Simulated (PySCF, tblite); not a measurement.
# C₅H₁₄B₂: geometry, infrared bands and NMR shifts

What infrared bands and NMR shifts should C₅H₁₄B₂ (`BC(B)C(C)(C)C`) show?

Programs: tblite 0.8.0 and PySCF 2.14.0, with density-fitted response routines of our own. Each step states its level of theory. These are calculated values for one molecule in the gas phase, unless marked as measured. Atoms count from 0, in the outputs and in this text.

### Step 1. The molecule as given

21 atoms, charge 0, multiplicity 1; geometry from: force field or distance geometry start.

Bonds of the start (Å): B0–C1 1.58, C1–B2 1.60, C1–C3 1.51, C3–C4 1.52, C3–C5 1.51, C3–C6 1.52, B0–H7 1.19, B0–H8 1.20, C1–H9 1.11, B2–H10 1.18, B2–H11 1.18, C4–H12 1.11, C4–H13 1.10, C4–H14 1.11, C5–H15 1.12, C5–H16 1.11, C5–H17 1.11, C6–H18 1.10, C6–H19 1.12, C6–H20 1.09.

### Step 2. Geometry optimisation with GFN2-xTB

Job settings and geometry (Å):

```
{"job": {"kind": "relax", "xc": "GFN2-xTB", "basis": "xTB"}, "charge": 0, "multiplicity": 1}
B      0.793500     1.969400     0.039300
C      0.793100     0.472100    -0.452700
B      2.111300    -0.266500     0.081100
C     -0.460700    -0.279900    -0.062300
C     -0.267600    -1.688500    -0.586100
C     -0.750500    -0.255900     1.419600
C     -1.632300     0.423700    -0.720400
H      0.426300     2.282100     1.126100
H      1.616100     2.670700    -0.475200
H      0.852800     0.388200    -1.561300
H      2.974400    -0.506500    -0.680100
H      2.319400    -0.498500     1.215000
H      0.693400    -2.050200    -0.162800
H     -1.081900    -2.383700    -0.352100
H     -0.112300    -1.592900    -1.684900
H     -1.717700    -0.772900     1.669900
H      0.073800    -0.632400     2.058700
H     -0.938200     0.804800     1.678700
H     -1.231500     0.927900    -1.609000
H     -1.985400     1.231500    -0.027400
H     -2.484800    -0.225400    -0.914500
```

Launch:

```sh
$ OMP_NUM_THREADS=1 python probes_run.py task.json out
```

The driver reads the jobs from task.json and runs them one after another.

Output:

```text
step      E/eV     max force
  0    -551.59235    1.714
  1    -551.75854    1.294
  2    -551.85939    0.817
  3    -551.92519    0.545
  4    -551.99360    0.447
  5    -552.01294    0.311
  6    -552.02807    0.339
  7    -552.04547    0.328
  8    -552.06284    0.319
  9    -552.07779    0.234
 10    -552.09020    0.216
 11    -552.10121    0.219
 12    -552.11251    0.257
 13    -552.12274    0.188
 14    -552.13025    0.157
 15    -552.13591    0.158
 16    -552.14015    0.167
 17    -552.14321    0.155
 18    -552.14584    0.133
 19    -552.14851    0.120
 20    -552.15145    0.133
 21    -552.15477    0.156
 22    -552.15878    0.165
 23    -552.16437    0.201
 24    -552.17271    0.315
 25    -552.18357    0.339
 26    -552.19450    0.269
 27    -552.20360    0.191
 28    -552.21081    0.198
 29    -552.21612    0.259
 30    -552.21889    0.212
 31    -552.22242    0.134
 32    -552.22424    0.085
 33    -552.22618    0.118
 34    -552.22819    0.141
 35    -552.23027    0.099
 36    -552.23194    0.095
 37    -552.23326    0.082
 38    -552.23450    0.102
 39    -552.23581    0.092
 40    -552.23704    0.098
 41    -552.23811    0.070
 42    -552.23900    0.071
 43    -552.23974    0.077
 44    -552.24041    0.072
 45    -552.24103    0.052
 46    -552.24158    0.049
 47    -552.24203    0.045
 48    -552.24239    0.043
 49    -552.24269    0.038
 50    -552.24297    0.039
 51    -552.24327    0.041
 52    -552.24357    0.041
 53    -552.24384    0.039
 54    -552.24405    0.032
 55    -552.24421    0.024
 56    -552.24436    0.026
 57    -552.24447    0.025
 58    -552.24454    0.019
 59    -552.24459    0.014
 60    -552.24463    0.017
 61    -552.24468    0.019
 62    -552.24473    0.018
 63    -552.24476    0.011
 64    -552.24478    0.012
 65    -552.24480    0.013
 66    -552.24482    0.015
 67    -552.24484    0.014
 68    -552.24486    0.012
 69    -552.24489    0.012
 70    -552.24491    0.009
```

The steps of the relaxation: (not every step is listed)

```
step  energy from step 0 (eV)  largest force (eV/Å)
   0                   0.0000                1.7139
   1                  -0.1662                1.2938
   2                  -0.2670                0.8170
   3                  -0.3328                0.5452
   4                  -0.4013                0.4466
   5                  -0.4206                0.3110
   6                  -0.4357                0.3391
   7                  -0.4531                0.3275
   8                  -0.4705                0.3189
  13                  -0.5304                0.1876
  18                  -0.5535                0.1327
  23                  -0.5720                0.2006
  28                  -0.6185                0.1977
  33                  -0.6338                0.1179
  38                  -0.6422                0.1018
  43                  -0.6474                0.0774
  48                  -0.6500                0.0426
  53                  -0.6515                0.0395
  58                  -0.6522                0.0191
  63                  -0.6524                0.0112
  65                  -0.6525                0.0126
  66                  -0.6525                0.0154
  67                  -0.6525                0.0136
  68                  -0.6525                0.0118
  69                  -0.6525                0.0121
  70                  -0.6526                0.0090
```

Close pairs (by a distance rule), those that changed most:

```
  bond  before (Å)  after (Å)  change (Å)
C5–H15       1.125      1.088      -0.037
C6–H19       1.121      1.087      -0.034
 C1–C3       1.513      1.545      +0.032
 C1–B2       1.603      1.571      -0.031
 B0–H8       1.197      1.170      -0.027
C4–H14       1.114      1.089      -0.025
C4–H12       1.111      1.087      -0.023
C5–H16       1.109      1.086      -0.023
```

The next job starts from the end point, and lists it.

### Step 3. Vibrational analysis with GFN2-xTB

Job settings and geometry (Å):

```
{"job": {"kind": "ir", "xc": "GFN2-xTB", "basis": "xTB"}, "charge": 0, "multiplicity": 1}
B      0.948936     1.991181     0.033661
C      0.842996     0.481280    -0.388055
B      2.196007    -0.116537     0.141650
C     -0.461551    -0.273987    -0.048348
C     -0.367423    -1.701296    -0.600705
C     -0.724147    -0.340508     1.456008
C     -1.637078     0.434815    -0.731607
H      0.283267     2.452311     0.876908
H      1.731911     2.677974    -0.499186
H      0.945057     0.488160    -1.480858
H      3.197200     0.178435    -0.386963
H      2.241682    -0.835143     1.062659
H      0.456327    -2.237172    -0.135469
H     -1.288326    -2.248662    -0.406939
H     -0.199835    -1.688590    -1.676517
H     -1.653036    -0.873244     1.649702
H      0.079467    -0.862805     1.966006
H     -0.807906     0.655301     1.880190
H     -1.492696     0.467203    -1.810480
H     -1.729281     1.456602    -0.371457
H     -2.570492    -0.088376    -0.530671
```

Output:

```text
mode    cm-1     km/mol
  1      88.6      0.13
  2     169.2      0.46
  3     206.5      0.34
  4     210.6      1.02
  5     224.1      1.02
  6     238.5      0.34
  7     248.6      2.65
  8     266.9      0.34
  9     282.7      0.44
 10     356.4      0.03
 11     371.0      0.08
 12     412.6      0.27
 13     451.8      1.22
 14     505.5      0.90
 15     699.7      4.83
 16     761.3      0.93
 17     800.0      6.35
 18     825.8    138.80
 19     879.6     12.91
 20     897.8     75.54
 21     955.1     28.42
 22     963.9      0.00
 23     965.9      0.95
 24     979.8    203.32
 25    1014.5      0.58
 26    1025.7     13.87
 27    1045.0      1.81
 28    1049.9     14.95
 29    1187.5     50.14
 30    1202.5     95.98
 31    1216.2     20.18
 32    1244.8     65.58
 33    1269.6     33.31
 34    1316.2      9.10
 35    1407.5      5.59
 36    1407.9      3.03
 37    1430.5      2.14
 38    1491.9      0.14
 39    1494.7      0.55
 40    1497.5      0.01
 41    1508.6      2.01
 42    1508.9      1.71
 43    1515.6      2.22
 44    2634.6    135.81
 45    2641.2     79.88
 46    2660.2     20.57
 47    2666.2    270.84
 48    2891.1     35.43
 49    3013.3      1.67
 50    3017.0     65.07
 51    3019.1      0.14
 52    3024.9     46.55
 53    3029.3    118.83
 54    3039.5     36.72
 55    3040.3      2.76
 56    3057.0     50.07
 57    3062.0     28.98
```

Which atoms move in the most intense modes:

```
cm⁻¹  km/mol                                 atoms
 826   138.8  H11 18 %, H10 17 %, H7 17 %, H8 15 %
 898    75.5   C1 26 %, H7 14 %, H11 14 %, B0 11 %
 980   203.3                      H9 34 %, C1 24 %
1202    96.0  H8 20 %, H10 19 %, H7 19 %, H11 18 %
2635   135.8  H10 28 %, H8 27 %, H7 21 %, H11 20 %
2641    79.9  H10 25 %, H7 25 %, H8 23 %, H11 23 %
2666   270.8  H11 23 %, H8 23 %, H7 22 %, H10 21 %
3029   118.8          H15 60 %, H13 15 %, H20 14 %
```

### Step 4. Shielding tensors: PBE0/pcSseg-1

The job, as its differences from that of step 3:

```diff
@@ -1,2 +1,2 @@
-{"job": {"kind": "ir", "xc": "GFN2-xTB", "basis": "xTB"}, "charge": 0, "multiplicity": 1}
+{"job": {"kind": "nmr", "xc": "PBE0", "basis": "pcSseg-1"}, "charge": 0, "multiplicity": 1}
 B      0.948936     1.991181     0.033661
```

With the program's defaults for keys left out, this is: GIAO PBE0/pcSseg-1 NMR shielding, non-relativistic, gas phase.

Output:

```text
coarse grid: 16288 points
cycle   1  E = -248.1542451608  dE =  3.872e-01  |g| = 4.617e-01  |ddm| = 3.721e+00
cycle   2  E = -248.1409809494  dE =  1.326e-02  |g| = 5.222e-01  |ddm| = 9.268e-01
cycle   3  E = -248.2133741429  dE = -7.239e-02  |g| = 5.211e-02  |ddm| = 5.600e-01
cycle   4  E = -248.2138960120  dE = -5.219e-04  |g| = 2.734e-02  |ddm| = 8.136e-02
cycle   5  E = -248.2140697657  dE = -1.738e-04  |g| = 2.705e-03  |ddm| = 2.409e-02
cycle   6  E = -248.2140716740  dE = -1.908e-06  |g| = 7.410e-04  |ddm| = 3.572e-03
final grid: 153664 points
cycle   7  E = -248.2569221110  dE = -1.081e-04  |g| = 1.027e-02  |ddm| = 6.320e-02
cycle   8  E = -248.2569119303  dE =  1.018e-05  |g| = 1.204e-02  |ddm| = 2.238e-02
cycle   9  E = -248.2569503176  dE = -3.839e-05  |g| = 1.123e-03  |ddm| = 1.259e-02
cycle  10  E = -248.2569506084  dE = -2.908e-07  |g| = 3.408e-04  |ddm| = 1.498e-03
cycle  11  E = -248.2569506343  dE = -2.593e-08  |g| = 6.795e-05  |ddm| = 2.753e-04
cycle  12  E = -248.2569506355  dE = -1.174e-09  |g| = 1.347e-05  |ddm| = 9.012e-05
cycle  13  E = -248.2569506355  dE = -5.377e-11  |g| = 2.327e-06  |ddm| = 2.022e-05
converged SCF energy = -248.2569506355

GIAO shielding tensors (ppm)
atom      isotropic    diamagn.    paramagn.     s11        s22        s33       span
  0 B       12.389     193.636    -181.247    -69.795    -25.790    132.752    202.547
  1 C       87.007     255.609    -168.601      6.986     90.732    163.305    156.319
  2 B       12.328     193.642    -181.314    -69.565    -25.900    132.448    202.013
  3 C      150.297     242.866     -92.569    145.550    147.932    157.409     11.859
  4 C      150.181     248.568     -98.388    127.702    140.057    182.783     55.081
  5 C      160.756     248.175     -87.419    146.641    148.347    187.279     40.639
  6 C      150.214     248.529     -98.315    127.353    140.539    182.751     55.398
  7 H       23.600      31.039      -7.439     13.833     26.993     29.974     16.141
  8 H       23.362      30.080      -6.718     15.865     26.644     27.578     11.713
  9 H       27.446      32.947      -5.501     23.385     26.243     32.711      9.326
 10 H       23.333      30.114      -6.782     15.840     26.576     27.581     11.741
 11 H       23.634      31.051      -7.416     13.913     26.980     30.009     16.097
 12 H       30.611      32.014      -1.403     26.853     28.596     36.385      9.532
 13 H       30.785      31.637      -0.852     27.131     28.564     36.661      9.530
 14 H       30.986      31.917      -0.931     27.579     28.741     36.637      9.058
 15 H       30.626      31.841      -1.215     27.506     28.537     35.836      8.330
 16 H       29.729      32.080      -2.351     25.124     27.616     36.446     11.321
 17 H       29.711      32.081      -2.370     25.093     27.595     36.445     11.352
 18 H       30.978      31.905      -0.928     27.567     28.739     36.628      9.061
 19 H       30.596      31.994      -1.398     26.838     28.574     36.377      9.539
 20 H       30.789      31.630      -0.841     27.133     28.563     36.671      9.538
```

Run time: 58 s. Hardware: 1 thread of Arm Neoverse N1, shared host; peak memory 0.77 GiB.

The references, computed at this level on geometries of the same kind, shield at (ppm): 1H TMS 31.72, 13C TMS 186.9, 11B BF3·OEt2 100.1. Their shielding less the atom's gives the shift. The references are single molecules in the gas phase. Atoms listed in one row are averaged.

```
                             atoms                          environment  σ (ppm)  δ (ppm)  δ scaled to CDCl3
                                C1                 sp3 CH bonded to 2 B     87.0     99.9               95.6
                                C3                quaternary sp3 carbon    150.3     36.6               33.8
                        C4, C5, C6                        methyl carbon    153.7     33.2               30.5
                  H7, H8, H10, H11      hydrogen on a boron bonded to C    23.48     8.23                  –
                                H9  hydrogen on an sp3 CH bonded to 2 B    27.45     4.27               4.13
H12, H13, H14, H15, H16 and 4 more          hydrogen on a methyl carbon    30.53     1.18               1.22
                            B0, B2               boron bonded to C, 2 H     12.4     87.7                  –
```

The scaled column applies a straight-line fit of computed shieldings to shifts measured in CDCl3 (root-mean-square error 0.16 ppm for H, 1.9 ppm for C).

The run also stored atomic charges by several schemes (e):

```
     atoms  Mulliken    IAO  Hirshfeld  ESP fit
    B0, B2      0.13   0.06       0.16     0.31
        C1     -0.50  -0.37      -0.15    -0.13
        C3     -0.57   0.07       0.03     0.75
C4, C5, C6     -0.14  -0.41      -0.12    -0.60
```

Mayer bond orders: B0–C1 1.00, C1–B2 1.00, C1–C3 0.94, C3–C4 1.02, C3–C5 1.02, C3–C6 1.02.

### Step 5. Results

| quantity | value |
| --- | --- |
| strongest single infrared mode (GFN2-xTB) | 2666 cm⁻¹, 271 km/mol |
| zero-point energy (GFN2-xTB) | 112.1 kcal/mol |
| 13C shifts against TMS (PBE0/pcSseg-1, means over atoms taken as alike) | 99.9, 36.6, 33.2 ppm |
| 1H shifts against TMS (PBE0/pcSseg-1, means over atoms taken as alike) | 8.23, 4.27, 1.18 ppm |
| 11B shifts against BF3·OEt2 (PBE0/pcSseg-1, means over atoms taken as alike) | 87.7 ppm |

What this shows: Relaxing lowered the energy by 0.653 eV in 70 steps; the close pair that moved most is C5–H15, from 1.125 to 1.088 Å. No mode is imaginary among the 57: a minimum at this level. The strongest single mode, at 2666 cm⁻¹, has its largest shares on H11, H8, H7 and H10 (the list is cut at 4 atoms). Unscaled tight-binding wavenumbers are off by several per cent, some by more. Its intensities can rank the bands wrongly. At PBE0/pcSseg-1: The widest tensor belongs to B0, B2: span 202 ppm, with a paramagnetic part of -181 ppm.
